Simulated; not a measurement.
**NiS2: a single-point run**

Aim: a sound single-point run of NiS2. The structure is shown as the input types it. The cell is built on a prototype (CdCl2 type) and needn't be the phase found in nature.

Computed with an electronic-structure code (density functional or hybrid calculation with the settings of its input, plane waves (as first typed), unless a step's input says otherwise).

## Step 1: The starting structure

Symmetry: R-3m, No. 166, trigonal system. Conventional cell: a = 3.310 Å, b = 3.310 Å, c = 15.934 Å, α = 90.00°, β = 90.00°, γ = 120.00°. Ni (site symmetry -3m) has 6 S at 2.25 Å as nearest neighbours. Around S (site symmetry 3m) lie 3 Ni at 2.25 Å.

Structure file:

```xyz
3
Lattice="1.6551 0.9556 5.3112 -1.6551 0.9556 5.3112 0.0000 -1.9111 5.3112" Properties=species:S:1:pos:R:3 pbc="T T T"
Ni    0.0000    0.0000    0.0000
S     0.0000    0.0000    4.1327
S     0.0000    0.0000   11.8010
```

## Step 2: Input and run

input.yaml

```yaml
crystal:
  lattice:
    - [1.6550653282, 0.9555524128, 5.3112369122]
    - [-1.6550653282, 0.9555524128, 5.3112369122]
    - [0.0, -1.9111048255, 5.3112369122]
  atoms:
    - { symbol: Ni, position: [0.0, 0.0, 0.0] }
    - { symbol: S, position: [0.2593667116, 0.2593667116, 0.2593667116] }
    - { symbol: S, position: [0.7406332884, 0.7406332884, 0.7406332884] }
kpoints:
  mp_grid: { grid: [6, 6, 6] }
hamiltonian:
  xc: pbe
scf:
  occupations: { method: fermi_dirac, width: 0.02 }
  n_extra_bands: 4
  mixing: { beta: -0.3 }
  max_iter: 52
output:
  forces: true
  stress: true
  eigenvalues: true
```

Launch:

```bash
dft run input.yaml --threads 4 --pin off --max-ram 3686MiB --backend cpu --events-out ev --progress --plain --runs-dir out
```

What happens when this is run?

The program refused the input before any cycle. It says: «invalid value for `scf.mixing.beta`: must be finite and in (0, 1]; got -0.3»

In the input, scf.mixing.beta is -0.3. A value lies outside the range that the key allows.

Remedy: delete scf.mixing.beta (the default then holds).

Cost: the run behind this (3 atoms in its input) lasted 0.03 s of wall time on 4 threads (processor not recorded). The program was a development build.
